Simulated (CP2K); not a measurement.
# RbNa (SMILES [Na][Rb]) at Pade/SZV-MOLOPT-SR-GTH (core potential)

Aim: the energy change on altering one bond length of RbNa at Pade/SZV-MOLOPT-SR-GTH (core potential), from 2 runs. 

The results are computed with CP2K 2026.2.

3 further runs of the same task are left out: 1 that didn't finish, 2 set aside as unsound or not needed.

## 1. Starting point

RbNa has 2 atoms, charge 0, and is taken as a singlet. As SMILES, `[Na][Rb]`. The coordinates come from a PBE0-D4/def2-TZVP relaxation.

Bond lengths: Na1–Rb2 3.700 Å.

## 2. A single-point energy at Pade/SZV-MOLOPT-SR-GTH (core potential)

qs.inp

```
&GLOBAL
  PROJECT qs
  RUN_TYPE ENERGY
  PRINT_LEVEL MEDIUM
&END GLOBAL
&FORCE_EVAL
  METHOD Quickstep
  &DFT
    BASIS_SET_FILE_NAME BASIS_MOLOPT
    POTENTIAL_FILE_NAME GTH_POTENTIALS
    ! Quickstep
    &QS
      METHOD GPW
      EPS_DEFAULT 1.0E-10
    &END QS
    ! plane-wave cutoff in Ry
    &MGRID
      CUTOFF 400
      REL_CUTOFF 50
      NGRIDS 4
    &END MGRID
    &POISSON
      PERIODIC NONE
      POISSON_SOLVER MULTIPOLE
    &END POISSON
    &SCF
      SCF_GUESS ATOMIC
      EPS_SCF 1.0E-06
      MAX_SCF 100
      ADDED_MOS 3
      &DIAGONALIZATION
        ALGORITHM STANDARD
      &END DIAGONALIZATION
      &MIXING
        METHOD PULAY_MIXING
        ALPHA 0.3
        NBUFFER 4
      &END MIXING
    &END SCF
    &XC
      &XC_FUNCTIONAL PADE
      &END XC_FUNCTIONAL
    &END XC
    &PRINT
      &MOMENTS
        PERIODIC F
        REFERENCE COM
        MAX_MOMENT 1
      &END MOMENTS
      &MO ON
        ENERGIES T
        OCCUPATION_NUMBERS T
        NDIGITS 6
        &EACH
          QS_SCF 0
        &END EACH
        ADD_LAST NUMERIC
      &END MO
      &HIRSHFELD OFF
      &END HIRSHFELD
    &END PRINT
  &END DFT
  ! atoms, cell and kinds
  &SUBSYS
    &CELL
      ABC 9.4 9.4 13.1
      PERIODIC NONE
    &END CELL
    &COORD
      UNIT bohr
      Na     0.0000000     0.0000000    -0.3987700
      Rb     0.0000000     0.0000000     6.5934434
    &END COORD
    &TOPOLOGY
      &CENTER_COORDINATES
      &END CENTER_COORDINATES
    &END TOPOLOGY
    &KIND Na
      BASIS_SET SZV-MOLOPT-SR-GTH-q9
      POTENTIAL GTH-PADE-q9
    &END KIND
    &KIND Rb
      BASIS_SET SZV-MOLOPT-SR-GTH-q9
      POTENTIAL GTH-PADE-q9
    &END KIND
  &END SUBSYS
&END FORCE_EVAL
```

Launch:

```console
$ OMP_NUM_THREADS=1 cp2k.psmp -i qs.inp -o qs.out
```

The program printed, shortened:

```text
CP2K| version string:                                       CP2K version 2026.2
[...]
 GLOBAL| Method name                                                        CP2K
[...]
 GLOBAL| Run type                                                         ENERGY
[...]
 *** WARNING in qs_environment.F:2210 :: More added MOs requested than     ***
 *** available. The full set of unoccupied MOs will be used. Use           ***
 *** 'ADDED_MOS -1' to always use all available MOs and to get rid of this ***
[...]
 DFT| Spin restricted Kohn-Sham (RKS) calculation                            RKS
 DFT| Multiplicity                                                             1
[...]
 DFT| Charge                                                                   0
[...]
 FUNCTIONAL| PADE:
 QS| Method:                                                                 GPW
[...]
 QS| Density cutoff [a.u.]:                                                200.0
[...]
 QS| Relative density cutoff [a.u.]:                                        25.0
[...]
                             - Atoms:                                          2
[...]
                             - Spherical basis functions:                     10
[...]
 Number of electrons:                                                         18
[...]
     1 NoMix/Diag. 0.30E+00    0.7     0.67858844       -71.7673557791 -7.18E+01
[...]
    16 Pulay/Diag. 0.30E+00    1.2     0.00000036       -71.7818391311 -1.38E-06
  *** SCF run converged in    16 steps ***
[...]
  Overlap energy of the core charge distribution:               0.00000000000000
  Self energy of the core charge distribution:               -173.57465248943728
  Core Hamiltonian energy:                                     43.92506738086993
  Hartree energy:                                              68.34721742018219
  Exchange-correlation energy:                                -10.47947144274773
  Total energy:                                               -71.78183913113288
[...]
                     Mulliken Population Analysis
 #  Atom  Element  Kind  Atomic population                           Net charge
       1     Na       1          9.057835                             -0.057835
       2     Rb       2          8.942165                              0.057835
 # Total charge                             18.000000                  0.000000
[...]
  Dipole moment [Debye]
    X=  0.1272095E-10 Y=  0.1271403E-10 Z=  0.2171753E+01  Total=      2.1717527
 ENERGY| Total FORCE_EVAL ( QS ) energy [hartree]            -71.781839131132884
[...]
```

It took 21 s on 1 thread of Arm Neoverse N1, shared host; peak memory 1.2 GiB.

## 3. The distorted shape

molecule.inp

```
&GLOBAL
 PROJECT_NAME molecule
 RUN_TYPE ENERGY
 PRINT_LEVEL MEDIUM
&END GLOBAL

&FORCE_EVAL
 METHOD QUICKSTEP
 &DFT
  BASIS_SET_FILE_NAME BASIS_MOLOPT
  POTENTIAL_FILE_NAME GTH_POTENTIALS
  &QS
   METHOD GPW
   EPS_DEFAULT 1.0E-10
  &END QS
  &MGRID
   CUTOFF 400
   REL_CUTOFF 50
   NGRIDS 4
  &END MGRID
  &POISSON
   PERIODIC NONE
   POISSON_SOLVER MULTIPOLE
  &END POISSON
  &SCF
   SCF_GUESS ATOMIC
   EPS_SCF 1.0E-06
   MAX_SCF 100
   ADDED_MOS 3
   &DIAGONALIZATION
    ALGORITHM STANDARD
   &END DIAGONALIZATION
   &MIXING
    METHOD BROYDEN_MIXING
    ALPHA 0.3
    NBUFFER 8
   &END MIXING
  &END SCF
  &XC
   &XC_FUNCTIONAL PADE
   &END XC_FUNCTIONAL
  &END XC
  &PRINT
   &MOMENTS
    PERIODIC F
    REFERENCE COM
    MAX_MOMENT 1
   &END MOMENTS
   &MO ON
    ENERGIES T
    OCCUPATION_NUMBERS T
    NDIGITS 6
    &EACH
     QS_SCF 0
    &END EACH
    ADD_LAST NUMERIC
   &END MO
   &HIRSHFELD OFF
   &END HIRSHFELD
  &END PRINT
 &END DFT
 &SUBSYS
  &CELL
   ABC 9.4 9.4 17.5
   PERIODIC NONE
  &END CELL
  &COORD
   UNIT bohr
   Na     0.0000000     0.0000000    -8.7894942
   Rb     0.0000000     0.0000000     6.5934434
  &END COORD
  &TOPOLOGY
   &CENTER_COORDINATES
   &END CENTER_COORDINATES
  &END TOPOLOGY
  &KIND Na
   BASIS_SET SZV-MOLOPT-SR-GTH-q9
   POTENTIAL GTH-PADE-q9
  &END KIND
  &KIND Rb
   BASIS_SET SZV-MOLOPT-SR-GTH-q9
   POTENTIAL GTH-PADE-q9
  &END KIND
 &END SUBSYS
&END FORCE_EVAL
```

Launch:

```console
$ OMP_NUM_THREADS=1 cp2k.psmp molecule.inp > molecule.out
```

The program printed, shortened:

```text
CP2K| version string:                                       CP2K version 2026.2
[...]
 GLOBAL| Method name                                                        CP2K
[...]
 GLOBAL| Run type                                                         ENERGY
[...]
 DFT| Spin restricted Kohn-Sham (RKS) calculation                            RKS
 DFT| Multiplicity                                                             1
[...]
 DFT| Charge                                                                   0
[...]
 FUNCTIONAL| PADE:
 QS| Method:                                                                 GPW
[...]
 QS| Density cutoff [a.u.]:                                                200.0
[...]
 QS| Relative density cutoff [a.u.]:                                        25.0
[...]
                             - Atoms:                                          2
[...]
                             - Spherical basis functions:                     10
[...]
 Number of electrons:                                                         18
[...]
     1 NoMix/Diag. 0.30E+00    1.0     0.99068553       -71.7406923331 -7.17E+01
[...]
    29 Broy./Diag. 0.30E+00    2.7     0.00000058       -71.7437168314 -2.98E-07
  *** SCF run converged in    29 steps ***
[...]
  Overlap energy of the core charge distribution:               0.00000000000000
  Self energy of the core charge distribution:               -173.57465248943728
  Core Hamiltonian energy:                                     43.93161235600097
  Hartree energy:                                              68.35763817232088
  Exchange-correlation energy:                                -10.45831487025023
  Total energy:                                               -71.74371683136569
[...]
                     Mulliken Population Analysis
 #  Atom  Element  Kind  Atomic population                           Net charge
       1     Na       1          9.065503                             -0.065503
       2     Rb       2          8.934497                              0.065503
 # Total charge                             18.000000                  0.000000
[...]
  Dipole moment [Debye]
    X= -0.1254268E-10 Y= -0.1254111E-10 Z=  0.2661291E+01  Total=      2.6612906
 ENERGY| Total FORCE_EVAL ( QS ) energy [hartree]            -71.743716831365688
[...]
```

Run time: 75 s. Hardware: 1 thread of Arm Neoverse N1, shared host; peak memory 2.1 GiB.

## 4. Results

Level: Pade/SZV-MOLOPT-SR-GTH (core potential).

| quantity | value |
| --- | --- |
| first shape: total energy | -71.78184 Eh |
| first shape: dipole moment | 2.17 D |
| first shape: HOMO energy | -2.64 eV |
| first shape: LUMO energy | -1.38 eV |
| first shape: HOMO–LUMO gap | 1.26 eV |
| distorted shape: total energy | -71.74372 Eh |
| distorted shape: dipole moment | 2.66 D |
| distorted shape: HOMO energy | -2.23 eV |
| distorted shape: LUMO energy | -2.16 eV |
| distorted shape: HOMO–LUMO gap | 0.07 eV |
| energy change with the Na1–Rb2 bond stretched from 3.700 to 8.140 Å | 1.037 eV |

One bond (distorted shape) is far stretched, which a spin-restricted single reference describes badly; a broken-symmetry solution may lie lower. With the Na1–Rb2 bond stretched from 3.700 to 8.140 Å the energy rises by 1.04 eV (24 kcal/mol). The first shape isn't relaxed at this level, so the change isn't measured from a minimum. A restricted reference can't describe the breaking bond well at this length. The minimal basis adds a large error of its own.
